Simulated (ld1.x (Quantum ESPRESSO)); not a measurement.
# Pseudopotential generation for tellurium: TM, PBE

Task: generate the file, and judge it by its errors in other configurations, its logarithmic derivatives, its ghosts and its cutoff.

Method: ld1.x (Quantum ESPRESSO) 7.5, PBE, scalar-relativistic.

## Step 1: The atom and the settings

The settings as typed:

```json
{
  "element": "tellurium (Te, Z = 52)",
  "type": "norm-conserving Troullier–Martins (Kleinman–Bylander form)",
  "frozen core": "[Kr] 4d10",
  "valence charge": "6",
  "reference configuration": "5s2 5p4",
  "partial waves": "5s (bound): rc 1.65 bohr; 5p (bound): rc 1.75 bohr",
  "local potential": "all-electron potential smoothed inside 1.25 bohr (lloc = -1)",
  "core correction": "Bessel-smoothed model core inside 1.65 bohr"
}
```

The outer shells as boxes (Hund's rule for the drawing; the calculation is spin-unpolarised):

```
[Kr] core
4d [↑↓][↑↓][↑↓][↑↓][↑↓]
5s [↑↓]
5p [↑↓][↑ ][↑ ]
```

## Step 2: The generation run

File Te.in:

```
 &input
   title='Te', zed=52., rel=1, dft='PBE', iswitch=3,
   config='[Kr] 4d10 5s2 5p4',
   nld=2, rlderiv=1.90, eminld=-3.0, emaxld=5.0, deld=0.02
 /
 &inputp
   pseudotype=2, tm=.true., lloc=-1, rcloc=1.25,
   nlcc=.true., new_core_ps=.true., rcore=1.65,
   file_pseudopw='Te.UPF', file_wfcaegen='ae.wfc', file_wfcncgen='nc.wfc', file_beta='beta', file_chi='chi'
 /
2
5S  1  0   2.00   0.00  1.65  1.65  0.0
5P  2  1   4.00   0.00  1.75  1.75  0.0
 &test
   configts(1)='5s2 5p4'
 /
```

The run is started by

```
ld1.x < Te.in > Te.out
```

The output, Te.out (without the banner and most projector matrices):

```text
     Program LD1 v.7.5
     --------------------------- All-electron run ----------------------------

     Te
     scalar relativistic calculation

     atomic number is 52.00
     dft =PBE   lsd =0 sic =0 latt =0  beta=0.20 tr2=1.0E-14
     Exchange-correlation= PBE
                           (   1   4   3   4   0   0   0)
     mesh =1245 r(mesh) =  99.36066 a.u. xmin = -7.00 dx = 0.01250
     1 Ry =  13.60569312 eV, c = 137.03599908

     n l     nl                  e(Ry)          e(Ha)          e(eV)
     1 0     1S 1( 2.00)     -2324.7109     -1162.3555    -31629.3034
     2 0     2S 1( 2.00)      -356.4935      -178.2468     -4850.3414
     2 1     2P 1( 6.00)      -320.0125      -160.0062     -4353.9918
     3 0     3S 1( 2.00)       -70.9437       -35.4718      -965.2379
     3 1     3P 1( 6.00)       -59.0864       -29.5432      -803.9118
     4 0     4S 1( 2.00)       -12.0823        -6.0411      -164.3877
     4 1     4P 1( 6.00)        -8.4089        -4.2045      -114.4091
     3 2     3D 1(10.00)       -41.1631       -20.5816      -560.0531
     4 2     4D 1(10.00)        -3.0615        -1.5307       -41.6533
     5 0     5S 1( 2.00)        -1.1104        -0.5552       -15.1083
     5 1     5P 1( 4.00)        -0.4375        -0.2188        -5.9531

     final scf error:  2.9E-15 reached in  25 iterations

     Etot =  -13588.969734 Ry,   -6794.484867 Ha, -184887.352059 eV

     Ekin =   14238.138353 Ry,    7119.069177 Ha,  193719.741078 eV
     Encl =  -32872.472217 Ry,  -16436.236108 Ha, -447252.769178 eV
     Eh   =    5396.402958 Ry,    2698.201479 Ha,   73421.802621 eV
     Exc  =    -351.038829 Ry,    -175.519414 Ha,   -4776.126579 eV

     normalization and overlap integrals

     s(1S/1S) =  1.000000  <r> =   0.0278  <r2> =    0.0010  r(max) =   0.0178
     s(2S/2S) =  1.000000  <r> =   0.1198  <r2> =    0.0169  r(max) =   0.1014
     s(2P/2P) =  1.000000  <r> =   0.1048  <r2> =    0.0134  r(max) =   0.0810
     s(3S/3S) =  1.000000  <r> =   0.3221  <r2> =    0.1186  r(max) =   0.2934
     s(3P/3P) =  1.000000  <r> =   0.3202  <r2> =    0.1189  r(max) =   0.2861
     s(4S/4S) =  1.000000  <r> =   0.7646  <r2> =    0.6608  r(max) =   0.7038
     s(4P/4P) =  1.000000  <r> =   0.8211  <r2> =    0.7688  r(max) =   0.7399
     s(3D/3D) =  1.000000  <r> =   0.2968  <r2> =    0.1043  r(max) =   0.2372
     s(4D/4D) =  1.000000  <r> =   0.9718  <r2> =    1.1108  r(max) =   0.8076
     s(5S/5S) =  1.000000  <r> =   2.0856  <r2> =    4.9430  r(max) =   1.7972
     s(5P/5P) =  1.000000  <r> =   2.6718  <r2> =    8.2888  r(max) =   2.1679

     ------------------------ End of All-electron run ------------------------

     --------------------- Generating NC pseudopotential ---------------------

      Generating local potential from pseudized AE potential:
      Matching radius rcloc =   1.2500

      Local pseudo, rcloc= 1.251 Estimated cut-off energy=    15.99 Ry

      Computing core charge for nlcc:

       r > 1.67 : true rho core
      Core charge pseudized with two Bessel functions
      Integrated core pseudo-charge :  11.67

      Wfc   5S  rcut= 1.647  Using Troullier-Martins method

      Wfc   5P  rcut= 1.731  Using Troullier-Martins method

     ------------------- End of pseudopotential generation -------------------

     [... the all-electron block is printed once more ...]


     Computing logarithmic derivative in   1.90128
     Computing logarithmic derivative in   1.90128
     Computing the partial wave expansion
     R is outside the sphere for l=    0 j= 0.00
     R is outside the sphere for l=    1 j= 0.00

     ---------------------- Testing the pseudopotential ----------------------

     Te
     scalar relativistic calculation

     atomic number is 52.00   valence charge is  6.00
     dft =PBE   lsd =0 sic =0 latt =0  beta=0.20 tr2=1.0E-14
     mesh =1245 r(mesh) =  99.36066 xmin = -7.00 dx = 0.01250

     n l     nl             e AE (Ry)        e PS (Ry)    De AE-PS (Ry)
     1 0     5S   1( 2.00)       -1.11044       -1.11044        0.00000
     2 1     5P   1( 4.00)       -0.43754       -0.43754       -0.00001

     eps = 8.8E-16  iter =  4

     Etot =  -13588.969734 Ry,   -6794.484867 Ha, -184887.352059 eV
     Etotps =   -35.274488 Ry,     -17.637244 Ha,    -479.933857 eV

     Ekin =       4.591607 Ry,       2.295804 Ha,      62.472000 eV
     Encl =     -34.790149 Ry,     -17.395074 Ha,    -473.344088 eV
     Ehrt =      13.135974 Ry,       6.567987 Ha,     178.724036 eV
     Ecxc =     -23.261765 Ry,     -11.630883 Ha,    -316.492442 eV
     (Ecc =     -18.908247 Ry,      -9.454124 Ha,    -257.259807 eV)
     Epseu=       5.049845 Ry,       2.524922 Ha,      68.706636 eV

     ---------------------- End of pseudopotential test ----------------------
```

Wall time 1.4 s (1 thread of Neoverse-V2, shared host). This counts the later configuration tests of the new file too.

Partial waves on a coarse radial grid (AE all-electron, PS pseudo):

| r (bohr) | 5p AE | 5p PS | 5s AE | 5s PS |
| --- | --- | --- | --- | --- |
| 0.088 | -0.0983 | 0.0035 | -0.1707 | 0.0186 |
| 0.175 | 0.1428 | 0.0137 | 0.1532 | 0.0375 |
| 0.262 | 0.1853 | 0.0297 | 0.2505 | 0.0576 |
| 0.350 | 0.0451 | 0.0507 | 0.0537 | 0.0796 |
| 0.438 | -0.1303 | 0.0750 | -0.1957 | 0.1040 |
| 0.525 | -0.2552 | 0.1009 | -0.3561 | 0.1312 |
| 0.612 | -0.3087 | 0.1272 | -0.3999 | 0.1622 |
| 0.700 | -0.2969 | 0.1537 | -0.3444 | 0.1984 |
| 0.788 | -0.2368 | 0.1799 | -0.2235 | 0.2404 |
| 0.875 | -0.1480 | 0.2061 | -0.0715 | 0.2883 |
| 0.962 | -0.0451 | 0.2338 | 0.0889 | 0.3430 |
| 1.050 | 0.0626 | 0.2648 | 0.2440 | 0.4052 |
| 1.138 | 0.1669 | 0.3004 | 0.3826 | 0.4729 |
| 1.225 | 0.2622 | 0.3412 | 0.4994 | 0.5426 |
| 1.312 | 0.3476 | 0.3876 | 0.5946 | 0.6111 |
| 1.400 | 0.4229 | 0.4388 | 0.6698 | 0.6741 |
| 1.487 | 0.4863 | 0.4907 | 0.7248 | 0.7254 |
| 1.575 | 0.5397 | 0.5403 | 0.7631 | 0.7631 |
| 1.662 | 0.5826 | 0.5826 | 0.7862 | 0.7862 |
| 1.750 | 0.6169 | 0.6169 | 0.7970 | 0.7970 |
| 1.838 | 0.6428 | 0.6428 | 0.7970 | 0.7970 |
| 1.925 | 0.6612 | 0.6612 | 0.7885 | 0.7885 |
| 2.012 | 0.6732 | 0.6732 | 0.7732 | 0.7732 |
| 2.100 | 0.6795 | 0.6795 | 0.7521 | 0.7521 |
| 2.188 | 0.6809 | 0.6809 | 0.7269 | 0.7269 |
| 2.275 | 0.6781 | 0.6781 | 0.6988 | 0.6988 |

## Step 3: Testing the new file in other configurations

File Te.test.in:

```
 &input
   title='Te', zed=52., rel=1, dft='PBE', iswitch=2,
   config='[Kr] 4d10 5s2 5p4'
 /
 &test
   file_pseudo='Te.UPF', nconf=8,
   configts(1)='5s2 5p4',
   configts(2)='5s2 5p3',
   configts(3)='5s2 5p2',
   configts(4)='5s2 5p1',
   configts(5)='5s1 5p5',
   configts(6)='5s1 5p4',
   configts(7)='5s0 5p6',
   configts(8)='5s2 5p4.3'
 /
```

The run is started by

```
ld1.x < Te.test.in > Te.test.out
```

Te.test.out, the pseudopotential blocks:

```text
     ---------------------- Testing the pseudopotential ----------------------

     Te
     scalar relativistic calculation

     atomic number is 52.00   valence charge is  6.00
     dft =PBE   lsd =0 sic =0 latt =0  beta=0.20 tr2=1.0E-14
     mesh =1245 r(mesh) =  99.36066 xmin = -7.00 dx = 0.01250

     n l     nl             e AE (Ry)        e PS (Ry)    De AE-PS (Ry)
     1 0     5S   1( 2.00)       -1.11044       -1.11044        0.00000
     2 1     5P   1( 4.00)       -0.43754       -0.43754       -0.00001

     eps = 2.6E-16  iter =  4

     Etot =  -13588.969734 Ry,   -6794.484867 Ha, -184887.352059 eV
     Etotps =   -35.274488 Ry,     -17.637244 Ha,    -479.933854 eV

     Ekin =       4.591608 Ry,       2.295804 Ha,      62.472005 eV
     Encl =     -34.790149 Ry,     -17.395075 Ha,    -473.344092 eV
     Ehrt =      13.135975 Ry,       6.567987 Ha,     178.724038 eV
     Ecxc =     -23.261766 Ry,     -11.630883 Ha,    -316.492443 eV
     (Ecc =     -18.908247 Ry,      -9.454124 Ha,    -257.259807 eV)
     Epseu=       5.049845 Ry,       2.524922 Ha,      68.706638 eV

     ---------------------- End of pseudopotential test ----------------------

     ---------------------- Testing the pseudopotential ----------------------

     Te
     [...]
     n l     nl             e AE (Ry)        e PS (Ry)    De AE-PS (Ry)
     1 0     5S   1( 2.00)       -1.72300       -1.72505        0.00204
     2 1     5P   1( 3.00)       -1.00564       -1.00670        0.00105

     eps = 3.9E-15  iter =  7

     Etot =  -13588.254684 Ry,   -6794.127342 Ha, -184877.623306 eV
     Etotps =   -34.558823 Ry,     -17.279412 Ha,    -470.196744 eV
     dEtot_ae =       0.715050 Ry
     dEtot_ps =       0.715664 Ry,   Delta E=      -0.000614 Ry

     [...]
     ---------------------- End of pseudopotential test ----------------------

     ---------------------- Testing the pseudopotential ----------------------

     Te
     [...]
     n l     nl             e AE (Ry)        e PS (Ry)    De AE-PS (Ry)
     1 0     5S   1( 2.00)       -2.40445       -2.41033        0.00588  !
     2 1     5P   1( 2.00)       -1.63930       -1.64252        0.00322

     eps = 5.5E-15  iter =  7

     Etot =  -13586.937253 Ry,   -6793.468626 Ha, -184859.698745 eV
     Etotps =   -33.239005 Ry,     -16.619502 Ha,    -452.239701 eV
     dEtot_ae =       2.032481 Ry
     dEtot_ps =       2.035483 Ry,   Delta E=      -0.003002 Ry

     [...]
     ---------------------- End of pseudopotential test ----------------------

     ---------------------- Testing the pseudopotential ----------------------

     Te
     [...]
     n l     nl             e AE (Ry)        e PS (Ry)    De AE-PS (Ry)
     1 0     5S   1( 2.00)       -3.13782       -3.14955        0.01173  !
     2 1     5P   1( 1.00)       -2.32305       -2.32958        0.00653  !

     eps = 5.4E-15  iter =  5

     Etot =  -13584.960316 Ry,   -6792.480158 Ha, -184832.801151 eV
     Etotps =   -31.256758 Ry,     -15.628379 Ha,    -425.269861 eV
     dEtot_ae =       4.009418 Ry
     dEtot_ps =       4.017729 Ry,   Delta E=      -0.008312 Ry

     [...]
     ---------------------- End of pseudopotential test ----------------------

     ---------------------- Testing the pseudopotential ----------------------

     Te
     [...]
     n l     nl             e AE (Ry)        e PS (Ry)    De AE-PS (Ry)
     1 0     5S   1( 1.00)       -1.16552       -1.16814        0.00262
     2 1     5P   1( 5.00)       -0.47804       -0.47882        0.00079

     eps = 2.5E-15  iter = 10

     Etot =  -13588.289507 Ry,   -6794.144754 Ha, -184878.097105 eV
     Etotps =   -34.593320 Ry,     -17.296660 Ha,    -470.666092 eV
     dEtot_ae =       0.680227 Ry
     dEtot_ps =       0.681168 Ry,   Delta E=      -0.000941 Ry

     [...]
     ---------------------- End of pseudopotential test ----------------------

     ---------------------- Testing the pseudopotential ----------------------

     Te
     [...]
     n l     nl             e AE (Ry)        e PS (Ry)    De AE-PS (Ry)
     1 0     5S   1( 1.00)       -1.78038       -1.78603        0.00566  !
     2 1     5P   1( 4.00)       -1.05093       -1.05347        0.00253

     eps = 2.3E-15  iter =  9

     Etot =  -13587.531278 Ry,   -6793.765639 Ha, -184867.780870 eV
     Etotps =   -33.833346 Ry,     -16.916673 Ha,    -460.326118 eV
     dEtot_ae =       1.438456 Ry
     dEtot_ps =       1.441142 Ry,   Delta E=      -0.002686 Ry

     [...]
     ---------------------- End of pseudopotential test ----------------------

     ---------------------- Testing the pseudopotential ----------------------

     Te
     [...]
     n l     nl             e AE (Ry)        e PS (Ry)    De AE-PS (Ry)
     1 0     5S   1( 0.00)       -1.21726       -1.22321        0.00595  !
     2 1     5P   1( 6.00)       -0.51619       -0.51803        0.00184

     eps = 4.5E-15  iter = 14

     Etot =  -13587.595200 Ry,   -6793.797600 Ha, -184868.650577 eV
     Etotps =   -33.896032 Ry,     -16.948016 Ha,    -461.179009 eV
     dEtot_ae =       1.374534 Ry
     dEtot_ps =       1.378456 Ry,   Delta E=      -0.003922 Ry

     [...]
     ---------------------- End of pseudopotential test ----------------------

     ---------------------- Testing the pseudopotential ----------------------

     Te
     [...]
     n l     nl             e AE (Ry)        e PS (Ry)    De AE-PS (Ry)
     1 0     5S   1( 2.00)       -0.94445       -0.94415       -0.00029
     2 1     5P   1( 4.30)       -0.28375       -0.28362       -0.00013

     eps = 2.0E-15  iter =  7

     Etot =  -13589.077671 Ry,   -6794.538835 Ha, -184888.820609 eV
     Etotps =   -35.382434 Ry,     -17.691217 Ha,    -481.402536 eV
     dEtot_ae =      -0.107936 Ry
     dEtot_ps =      -0.107946 Ry,   Delta E=       0.000010 Ry

     [...]
     ---------------------- End of pseudopotential test ----------------------
```

Excitation and ionisation energies from 5s2 5p4, with the error of the potential. The frozen-core shift comes from a second all-electron run, not shown, with the core orbitals held at their reference shape; it is that run's ΔE less the relaxed one.

| valence configuration | charge | ΔE all-electron (eV) | error AE − PS (meV) | frozen-core shift (meV) |
| --- | --- | --- | --- | --- |
| 5s2 5p3 | +1 | 9.729 | -8.4 | +6.4 |
| 5s2 5p2 | +2 | 27.653 | -41 | +40 |
| 5s2 5p1 | +3 | 54.551 | -113 | +140 |
| 5s1 5p5 | 0 | 9.255 | -13 | +9.1 |
| 5s1 5p4 | +1 | 19.571 | -37 | +27 |
| 5s0 5p6 | 0 | 18.701 | -53 | +36 |
| 5s2 5p4.3 | -0.3 | -1.469 | +0.1 | -0.2 |

## Step 4: Does it scatter like the atom?

Taken from the files of the generation run. The phase is arctan(r·u′/u) with u = r·R, unwrapped, with energies in Ry. A pole is an energy at which the radial function vanishes at the test radius. The pseudo phase is shifted by a multiple of π to meet the all-electron one at the reference energy. Levels narrower than the energy grid can be missing from the poles. The last column is the largest difference on the grid between −1 and +1 Ry.

| channel | radius (bohr) | reference (Ry) | poles AE | poles PS | window around the reference with phases within 0.05 rad (Ry) | largest difference near zero (rad) |
| --- | --- | --- | --- | --- | --- | --- |
| s | 1.90 | -1.11 | 3.46 | 2.80 | below 3.4 | 0.014 |
| p | 1.90 | -0.44 | none | -2.43 | above -2.0 | 0.019 |

Phases (rad) along the scan:

| E (Ry) | p AE | p PS | s AE | s PS |
| --- | --- | --- | --- | --- |
| -3.00 | 1.200 | 4.266 | 1.026 | 1.019 |
| -2.52 | 1.155 | 3.222 | 0.895 | 0.889 |
| -2.04 | 1.092 | 1.147 | 0.674 | 0.669 |
| -1.56 | 1.003 | 1.022 | 0.283 | 0.281 |
| -1.08 | 0.866 | 0.873 | -0.287 | -0.287 |
| -0.60 | 0.642 | 0.642 | -0.778 | -0.781 |
| -0.12 | 0.263 | 0.265 | -1.069 | -1.076 |
| 0.36 | -0.264 | -0.251 | -1.235 | -1.246 |
| 0.84 | -0.727 | -0.709 | -1.339 | -1.353 |
| 1.32 | -1.016 | -0.999 | -1.410 | -1.428 |
| 1.80 | -1.188 | -1.175 | -1.461 | -1.484 |
| 2.28 | -1.297 | -1.287 | -1.501 | -1.529 |
| 2.76 | -1.372 | -1.364 | -1.533 | -1.568 |
| 3.24 | -1.426 | -1.420 | -1.560 | -1.604 |
| 3.72 | -1.467 | -1.464 | -1.583 | -1.642 |
| 4.20 | -1.501 | -1.500 | -1.604 | -1.684 |
| 4.68 | -1.528 | -1.530 | -1.624 | -1.737 |

## Step 5: Plane-wave convergence, by spherical Bessel functions

A separate test, outside the generator: the pseudo-atom's Hamiltonian at the reference potential is diagonalised in spherical Bessel functions j_l(qr) that vanish at 20 bohr, with q² up to the cutoff.

All-electron valence levels (Ry): 5s -1.1104, 5p -0.4375. The lowest levels of each channel (Ry) by cutoff; the last column sums, over occupied levels, occupation times the distance from the level at 400 Ry. A positive value at high cutoff is not a bound level.

| cutoff (Ry) | s #1 | s #2 | p #1 | p #2 | d #1 | f #1 | Σ f·Δε (mRy) |
| --- | --- | --- | --- | --- | --- | --- | --- |
| 8 | -1.0953 | -0.5787 | -0.4217 | 0.0258 | -0.1052 | 0.1128 | 95.3 |
| 15 | -5.1163 | -1.0894 | -0.4374 | 0.0253 | -0.5211 | 0.1128 | 44.2 |
| 25 | -9.9393 | -1.1040 | -0.4451 | 0.0252 | -1.1104 | 0.1128 | 43.0 |
| 35 | -11.8249 | -1.1096 | -1.4921 | -0.4365 | -1.4751 | 0.1128 | 7.4 |
| 45 | -12.3843 | -1.1098 | -2.1394 | -0.4370 | -1.6391 | 0.1128 | 4.8 |
| 60 | -12.5979 | -1.1105 | -2.3788 | -0.4374 | -1.7281 | 0.1128 | 1.9 |
| 70 | -12.6317 | -1.1107 | -2.4296 | -0.4376 | -1.7437 | 0.1128 | 0.8 |
| 90 | -12.6531 | -1.1107 | -2.4657 | -0.4377 | -1.7513 | 0.1128 | 0.5 |
| 400 | -12.6575 | -1.1108 | -2.4756 | -0.4378 | -1.7526 | 0.1128 | 0.0 |

The sum stays within 10 mRy from 35 Ry and within 1 mRy from 70 Ry. The sum leaves out empty levels, which can need more. Ghost test: ghost states, bound below the all-electron valence or empty levels of the same l: s at -172.2 eV, p at -33.7 eV, d at -23.8 eV.

## Step 6: Results

```
                                                quantity                                            value
               cutoffs for 10 and 1 mRy, occupied levels                                  35 Ry and 70 Ry
                                            bound ghosts  s at -172.21 eV, p at -33.68 eV, d at -23.85 eV
                            largest test error (AE − PS)                            -113 meV, for 5s2 5p1
largest phase difference near zero energy, channels read                                        0.019 rad
```

In words: A bound ghost (s, p, d) makes it unfit for use: electrons can fall into a state that the atom doesn't have. Close by lies the frozen 4s level (-164.4 eV). The worst unpolarised test, 5s2 5p1, is off by 113 meV on 54.6 eV; by total energies transferability rates as fair for so large an energy. That test lies far up in energy; among those under 40 eV, nearer to bonding, the largest error is 53 meV. Freezing the core accounts for most of it. By its cutoff, 35 Ry for the looser tolerance, it is soft on the atom at that tolerance. Near zero energy the phases of the channels with partial waves agree within 0.019 rad. The pseudo curves have a pole with no partner nearby in the atom's: p at -2.43 Ry. All of this concerns the isolated atom, not yet a solid.
